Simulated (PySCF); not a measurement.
# C5H8FO2−: a tour of settings, part 2 of 2

PySCF 2.14.0. Atoms count from 0.

### Step 5. J couplings: BP86/6-31++G**

The job: settings as JSON, then the geometry in Å.

```
{"job": {"kind": "j", "xc": "BP86", "basis": "6-31++G**", "grid": 1, "scf": {"conv": 1e-08}}, "charge": -1, "multiplicity": 1}
C      1.921749     0.078969     0.554646
C      0.654311    -0.713524     0.257349
C     -0.388501     0.137987    -0.464951
C     -1.641307    -0.664844    -0.789546
F      0.171069     0.550460    -1.689011
C     -0.794788     1.399467     0.454226
O     -0.545501     2.517428     0.012539
O     -1.320976     1.051888     1.519007
H      1.675986     0.932242     1.181474
H      2.657861    -0.541419     1.068116
H      2.356151     0.451914    -0.370626
H      0.198986    -1.047116     1.191412
H      0.899100    -1.595364    -0.349829
H     -1.398065    -1.610622    -1.281000
H     -2.283838    -0.079728    -1.445285
H     -2.169836    -0.858794     0.140069
```

With the program's defaults for keys left out, this is: BP86/6-31++G** indirect spin-spin coupling, non-relativistic, gas phase.

What it wrote:

```text
final grid: 61336 points
cycle   1  E = -445.3972686554  dE =  9.061e-01  |g| = 1.251e+00  |ddm| = 4.610e+00
cycle   2  E = -436.8998999466  dE =  8.497e+00  |g| = 3.845e+00  |ddm| = 7.717e+02
cycle   3  E = -445.4042850117  dE = -8.504e+00  |g| = 1.076e+00  |ddm| = 7.691e+02
cycle   4  E = -445.6866556340  dE = -2.824e-01  |g| = 3.986e-01  |ddm| = 3.245e+00
cycle   5  E = -445.7165788342  dE = -2.992e-02  |g| = 3.000e-01  |ddm| = 2.266e+00
cycle   6  E = -445.7319742396  dE = -1.540e-02  |g| = 8.481e-02  |ddm| = 8.632e-01
cycle   7  E = -445.7321892227  dE = -2.150e-04  |g| = 7.901e-02  |ddm| = 4.397e-01
cycle   8  E = -445.7334016128  dE = -1.212e-03  |g| = 1.565e-02  |ddm| = 2.023e-01
cycle   9  E = -445.7334477126  dE = -4.610e-05  |g| = 5.039e-03  |ddm| = 5.092e-02
cycle  10  E = -445.7334536339  dE = -5.921e-06  |g| = 5.929e-04  |ddm| = 1.260e-02
cycle  11  E = -445.7334537020  dE = -6.812e-08  |g| = 2.023e-04  |ddm| = 4.151e-03
cycle  12  E = -445.7334537232  dE = -2.122e-08  |g| = 1.043e-04  |ddm| = 1.712e-03
cycle  13  E = -445.7334537117  dE =  1.151e-08  |g| = 5.959e-05  |ddm| = 4.267e-04
cycle  14  E = -445.7334537257  dE = -1.399e-08  |g| = 7.074e-06  |ddm| = 1.959e-04
cycle  15  E = -445.7334537257  dE = -7.617e-12  |g| = 5.368e-06  |ddm| = 2.693e-05
converged SCF energy = -445.7334537257

Indirect spin-spin couplings (Hz)
  i      j    bonds     total        FC       PSO       DSO        SD
  0 C    1 C    1     46.216    46.223    -0.225     0.218         -
  0 C    2 C    2     -0.484    -0.459    -0.091     0.066         -
  0 C    3 C    3      3.964     3.995     0.034    -0.064         -
  0 C    4 F    3      1.884     2.493    -0.684     0.094    -0.019
  0 C    5 C    3      1.394     1.356    -0.040     0.078         -
  0 C    7 O    4     -0.164    -0.106    -0.062     0.004         -
  0 C    8 H    1    140.139   138.567     0.780     0.791         -
  0 C    9 H    1    127.658   125.687     1.253     0.718         -
  0 C   10 H    1    136.387   134.704     0.901     0.783         -
  0 C   11 H    2     -3.775    -3.797     0.114    -0.092         -
  0 C   12 H    2     -1.756    -1.767     0.119    -0.109         -
  0 C   13 H    4     -0.214    -0.162     0.164    -0.217         -
  0 C   14 H    4      1.412     1.511     0.233    -0.332         -
  1 C    2 C    1     54.116    54.909    -1.126     0.332         -
  1 C    3 C    2      3.354     3.504    -0.187     0.038         -
  1 C    4 F    2     19.815    22.167    -2.560     0.128     0.079
  1 C    5 C    2      0.828     0.806    -0.083     0.105         -
  1 C    6 O    3     -0.006    -0.063     0.031     0.027         -
  1 C    7 O    3     -0.182    -0.233     0.066    -0.015         -
  1 C    8 H    2     -3.092    -3.182     0.097    -0.007         -
  1 C    9 H    2     -2.075    -2.094     0.120    -0.101         -
  1 C   10 H    2     -3.590    -3.656     0.101    -0.035         -
  1 C   11 H    1    142.489   140.860     0.554     1.075         -
  1 C   12 H    1    135.402   133.517     0.815     1.070         -
  1 C   13 H    3      3.983     3.916    -0.096     0.163         -
  1 C   14 H    3      7.051     7.199     0.237    -0.385         -
  1 C   15 H    3      0.123     0.110    -0.072     0.085         -
  2 C    3 C    1     53.328    54.075    -1.049     0.302         -
  2 C    4 F    1   -229.063  -262.145    16.445     1.199    15.438
  2 C    5 C    1     59.245    59.639    -0.821     0.427         -
  2 C    6 O    2     -6.981    -7.060     0.095    -0.016         -
  2 C    7 O    2     -7.768    -7.901     0.162    -0.029         -
  2 C    8 H    3      1.764     1.739    -0.218     0.243         -
  2 C    9 H    3      7.549     7.683     0.160    -0.295         -
  2 C   10 H    3      1.502     1.478    -0.151     0.174         -
  2 C   11 H    2      1.291     1.170    -0.157     0.279         -
  2 C   12 H    2     -2.825    -2.834    -0.157     0.166         -
  2 C   13 H    2     -2.942    -2.915    -0.124     0.097         -
  2 C   14 H    2     -4.231    -4.148    -0.235     0.151         -
  2 C   15 H    2      1.355     1.229    -0.091     0.217         -
  3 C    4 F    2     21.305    24.694    -3.327     0.070    -0.131
  3 C    5 C    2      0.940     0.945    -0.098     0.093         -
  3 C    6 O    3     -0.059    -0.080    -0.010     0.030         -
  3 C    7 O    3     -0.370    -0.439     0.079    -0.011         -
  3 C    8 H    4     -0.316    -0.253     0.190    -0.253         -
  3 C   10 H    4     -0.379    -0.300     0.182    -0.262         -
  3 C   11 H    3      0.463     0.429    -0.095     0.129         -
  3 C   12 H    3      2.884     2.847    -0.072     0.110         -
  3 C   13 H    1    130.911   129.009     1.052     0.849         -
  3 C   14 H    1    136.297   134.560     0.881     0.856         -
  3 C   15 H    1    139.364   137.787     0.719     0.858         -
  4 F    5 C    2     13.309    13.555    -1.462     0.263     0.953
  4 F    6 O    3     -0.027    -1.774     2.108    -0.068    -0.292
  4 F    7 O    3     -2.471    -0.714    -0.584     0.198    -1.371
  4 F    8 H    4     -0.315    -0.341     0.529    -0.225    -0.278
  4 F   10 H    4      0.850     0.901    -1.352     1.434    -0.132
  4 F   11 H    3     25.241    26.633     0.357    -1.744    -0.006
  4 F   12 H    3      3.569     2.705     0.931     0.243    -0.309
  4 F   13 H    3      0.851     0.552     0.592    -0.054    -0.239
  4 F   14 H    3      8.145     8.094     0.159     0.404    -0.513
  4 F   15 H    3     33.924    35.520     0.211    -1.755    -0.052
  5 C    6 O    1     14.024     5.577     8.605    -0.158         -
  5 C    7 O    1     14.758     6.578     8.341    -0.161         -
  5 C    8 H    4      0.244    -0.076    -0.333     0.653         -
  5 C   11 H    3      0.200     0.159    -0.245     0.287         -
  5 C   12 H    3      3.911     3.969     0.200    -0.258         -
  5 C   13 H    3      4.356     4.431     0.185    -0.260         -
  5 C   14 H    3      1.030     0.879    -0.129     0.280         -
  5 C   15 H    3      0.538     0.511    -0.290     0.317         -
  6 O    8 H    5     -0.254    -0.178     0.063    -0.139         -
  6 O   11 H    4      0.176     0.048    -0.043     0.171         -
  6 O   12 H    4     -0.398    -0.501    -0.108     0.212         -
  6 O   13 H    4     -0.269    -0.337    -0.145     0.213         -
  7 O    8 H    5     -0.154    -0.077     0.041    -0.118         -
  7 O   14 H    4     -0.155    -0.124    -0.086     0.056         -
  8 H    9 H    2    -12.790   -12.320     1.913    -2.383         -
  8 H   10 H    2    -14.052   -13.678     1.661    -2.035         -
  8 H   11 H    3      3.295     3.253    -0.025     0.067         -
  8 H   12 H    3     10.666    11.495     1.722    -2.551         -
  8 H   13 H    5     -0.323     0.024     0.849    -1.196         -
  8 H   14 H    5     -0.438    -0.092     0.833    -1.179         -
  8 H   15 H    5     -0.178     0.028     0.489    -0.694         -
  9 H   10 H    2    -12.096   -11.639     1.967    -2.424         -
  9 H   11 H    3      2.999     3.091     0.204    -0.296         -
  9 H   12 H    3      2.569     2.633     0.182    -0.247         -
  9 H   13 H    5     -0.239    -0.023     0.591    -0.807         -
  9 H   15 H    5     -0.270    -0.017     0.655    -0.908         -
 10 H   11 H    3     11.423    12.266     1.716    -2.559         -
 10 H   12 H    3      2.925     2.969     0.176    -0.220         -
 10 H   13 H    5     -0.188     0.030     0.501    -0.718         -
 10 H   14 H    5     -0.418    -0.082     0.783    -1.118         -
 10 H   15 H    5     -0.333     0.040     0.880    -1.253         -
 11 H   12 H    2    -12.002   -11.774     1.474    -1.702         -
 11 H   13 H    4     -0.160    -0.174     0.019    -0.005         -
 11 H   15 H    4      1.167     0.683    -1.142     1.626         -
 12 H   13 H    4      0.205    -0.362    -1.239     1.806         -
 12 H   14 H    4     -0.662    -0.256     0.920    -1.325         -
 12 H   15 H    4     -0.240    -0.112     0.343    -0.471         -
 13 H   14 H    2    -11.567   -11.218     1.814    -2.164         -
 13 H   15 H    2    -11.975   -11.574     1.805    -2.206         -
 14 H   15 H    2    -14.419   -14.038     1.699    -2.080         -
```

Wall time 30 s (1 thread of AMD EPYC 7R13, shared host); peak memory 0.73 GiB.

The basis is not made for couplings: without tight functions at the nuclei these values are rough.

A choice of the couplings up to four bonds, sorted by the number of bonds, with means over like pairs; isotopes 13C, 19F, 1H, 17O:

```
   pair  bonds  J (Hz)  Fermi contact (Hz)  dihedral (°)
  C2–F4      1  -229.1              -262.1             –
 C1–H11      1   142.5               140.9             –
 C3–H13      1   135.5               133.8             –
 C1–H12      1   135.4               133.5             –
  C0–H8      1   134.7               133.0             –
  C2–C5      1    59.2                59.6             –
  C1–C2      1    54.1                54.9             –
  C2–C3      1    53.3                54.1             –
  C0–C1      1    46.2                46.2             –
  C3–F4      2    21.3                24.7             –
  C1–F4      2    19.8                22.2             –
  F4–C5      2    13.3                13.6             –
  H8–H9      2   -13.0               -12.5             –
H13–H14      2   -12.7               -12.3             –
H11–H12      2   -12.0               -11.8             –
  C2–O7      2    -7.8                -7.9             –
  C2–O6      2    -7.0                -7.1             –
 C0–H11      2    -3.8                -3.8             –
 F4–H11      3    25.2                26.6          -179
 F4–H13      3    14.3                14.7             –
 H8–H11      3     5.9                 6.2             –
 H8–H12      3     5.4                 5.7             –
  C0–C3      3     4.0                 4.0           179
 C5–H12      3     3.9                 4.0           178
 C1–H13      3     3.7                 3.7             –
  C2–H8      3     3.6                 3.6             –
 F4–H12      3     3.6                 2.7           -61
```

Means hide unlike values in this fixed geometry: F4–H13 from 0.9 to 33.9 Hz; H8–H11 from 3.0 to 11.4 Hz; H8–H12 from 2.6 to 10.7 Hz. They hold only if the pairs exchange fast.

The spin-dipole term was solved for some atoms only; pairs without it lack that part.

The response was solved for the nuclei of C, F, H alone, so couplings that need other nuclei can be missing.

Quadrupole couplings from the field gradients of the same density:

```
atom  isotope  eQq/h (MHz)     η
  O6      17O        7.514  0.34
  O7      17O        7.057  0.51
```

Joined with the shifts from before (PBE0/pcSseg-1, unscaled), the couplings predict the line list below for 400 MHz.

¹H NMR δ 2.21 (ddq, J = 25.2, 12.0, 5.9 Hz, 1H), 1.38 (d, J = 14.3 Hz, 3H), 0.99 (t, J = 5.6 Hz, 3H), 0.85 (dqd, J = 12.0, 5.4, 3.6 Hz, 1H).

### Step 6. Excited states and response: CAM-B3LYP/def2-SVPD

Same as in step 5 but for these lines:

```diff
@@ -1,2 +1,2 @@
-{"job": {"kind": "j", "xc": "BP86", "basis": "6-31++G**", "grid": 1, "scf": {"conv": 1e-08}}, "charge": -1, "multiplicity": 1}
+{"job": {"kind": "uv", "xc": "CAM-B3LYP", "basis": "def2-SVPD", "nstates": 1, "ntriplets": 2, "tda": false, "grid": 3}, "charge": -1, "multiplicity": 1}
 C      1.921749     0.078969     0.554646
```

Method: TDDFT CAM-B3LYP/def2-SVPD, vertical, gas phase, core orbitals frozen in the response.

What it wrote:

```text
coarse grid: 13648 points
cycle   1  E = -444.8717172183  dE =  1.066e+00  |g| = 1.177e+00  |ddm| = 5.926e+00
cycle   2  E = -444.6273247604  dE =  2.444e-01  |g| = 1.713e+00  |ddm| = 3.673e+00
cycle   3  E = -445.1465100052  dE = -5.192e-01  |g| = 9.688e-02  |ddm| = 2.332e+00
cycle   4  E = -445.1482519241  dE = -1.742e-03  |g| = 5.516e-02  |ddm| = 3.209e-01
cycle   5  E = -445.1488616685  dE = -6.097e-04  |g| = 2.173e-02  |ddm| = 9.844e-02
cycle   6  E = -445.1489431642  dE = -8.150e-05  |g| = 6.469e-03  |ddm| = 2.566e-02
cycle   7  E = -445.1489519780  dE = -8.814e-06  |g| = 1.038e-03  |ddm| = 1.324e-02
final grid: 191480 points
cycle   8  E = -445.2383973319  dE = -3.826e-05  |g| = 4.569e-03  |ddm| = 9.809e-02
cycle   9  E = -445.2383961902  dE =  1.142e-06  |g| = 5.468e-03  |ddm| = 1.814e-02
cycle  10  E = -445.2384019485  dE = -5.758e-06  |g| = 5.912e-04  |ddm| = 6.559e-03
cycle  11  E = -445.2384020099  dE = -6.143e-08  |g| = 2.016e-04  |ddm| = 1.047e-03
cycle  12  E = -445.2384020193  dE = -9.398e-09  |g| = 7.257e-05  |ddm| = 6.010e-04
cycle  13  E = -445.2384020202  dE = -9.395e-10  |g| = 2.379e-05  |ddm| = 1.231e-04
converged SCF energy = -445.2384020202

Static polarisability (au): isotropic 76.441, principal 72.445 75.924 80.955

Singlet excitations
state   eV       nm        f      main configurations
  1   5.6362    220.0   0.00074   H->L 0.68, H-1->L 0.16

Triplet excitations (Tamm-Dancoff, eV): 5.5688 5.7491
```

It took 35 s on 1 thread of AMD EPYC 7R13, shared host; peak memory 1.1 GiB.

Key values: HOMO -3.26 eV, LUMO 4.68 eV; lowest singlet 5.64 eV.

### Step 7. Side by side: NMR shifts

Shifts (ppm) of some atoms, chosen among heavy atoms and hydrogens apart, with basis size and wall time:

```
             run     C5     C2   H11   H12      F4     O6     O7  functions  time
   PBE0/pcSseg-1  170.9  101.6  2.21  0.85  -201.8  345.9  303.8        176  21 s
wB97X-D/pcSseg-1  172.2  102.5  2.12  0.86  -195.0  338.8  296.4        176  21 s
```

### Step 8. Run by run: electronic excitations

Excitations and ground-state properties, with basis size and wall time:

```
                run  lowest singlet (eV)  brightest (eV)      f  gap (eV)  α (Å³)  functions  time
     PBE0/def2-SVPD                 5.03            5.86  0.060      5.88   11.48        233  30 s
CAM-B3LYP/def2-SVPD                 5.64            5.64  0.001      7.94   11.33        233  35 s
```

### Step 9. Results

The summary covers parts 1 to 2.

| quantity | value |
| --- | --- |
| ¹³C shifts against TMS (PBE0/pcSseg-1) | 170.9, 101.6, 38.5, 30.0, 12.4 ppm |
| ¹H shifts against TMS (PBE0/pcSseg-1, means over atoms taken as alike) | 2.21, 1.38, 0.99, 0.85 ppm |
| ¹⁹F shifts against CFCl3 (PBE0/pcSseg-1) | -201.8 ppm |
| ¹⁷O shifts against H2O (PBE0/pcSseg-1) | 345.9, 303.8 ppm |
| lowest singlet (PBE0/def2-SVPD) | 5.03 eV (247 nm), f = 0.010 |
| brightest single state of those computed | state 6, 5.86 eV, f = 0.060 |
| lowest triplet | 4.97 eV |
| largest coupling of the table (BP86/6-31++G**) | ¹J(C,F) C2–F4, -229.1 Hz |
| range of the shift of O7 | 296.4 to 303.8 ppm |
| range of the lowest singlet | 5.03 to 5.64 eV |

**Reading.** Single values in the summary come from the first sound run of each kind (PBE0/pcSseg-1; PBE0/def2-SVPD; BP86/6-31++G**), which need not be the best level. At PBE0/pcSseg-1: The widest tensor belongs to O6: span 521 ppm, with a paramagnetic part of -414 ppm. The lowest singlet, at 5.03 eV, is HOMO→LUMO 0.94 and is weak; of the 6 states computed, the strongest absorption comes from state 6 at 5.86 eV (the last computed, so partners may be missing). The lowest triplet lies 0.06 eV below the lowest singlet (triplets in Tamm-Dancoff, singlets in full TDDFT). The lowest singlet lies above −ε(HOMO); no detachment energy was computed, so the anion's states may not be bound. In the run at BP86/6-31++G**, the largest coupling of the table is C2–F4, -229.1 Hz, of which the Fermi-contact term gives -262.1 Hz. Couplings across rotatable bonds belong to this one conformer; where others are populated, the observed values are averages. In ppm, O7 moves most: its shift spreads over 7.5 ppm, from 296.4 (wB97X-D/pcSseg-1) to 303.8 (PBE0/pcSseg-1). The lowest singlet runs from 5.03 eV (PBE0/def2-SVPD) to 5.64 eV (CAM-B3LYP/def2-SVPD), while the orbital gap spans 5.88 to 7.94 eV: the excitation energy moves far less from run to run than the orbital gap does. The lowest state need not be the same one in every run. The runs solved for a few states only, so the brightest column depends on that window. Couplings from bases without tight functions are rough.
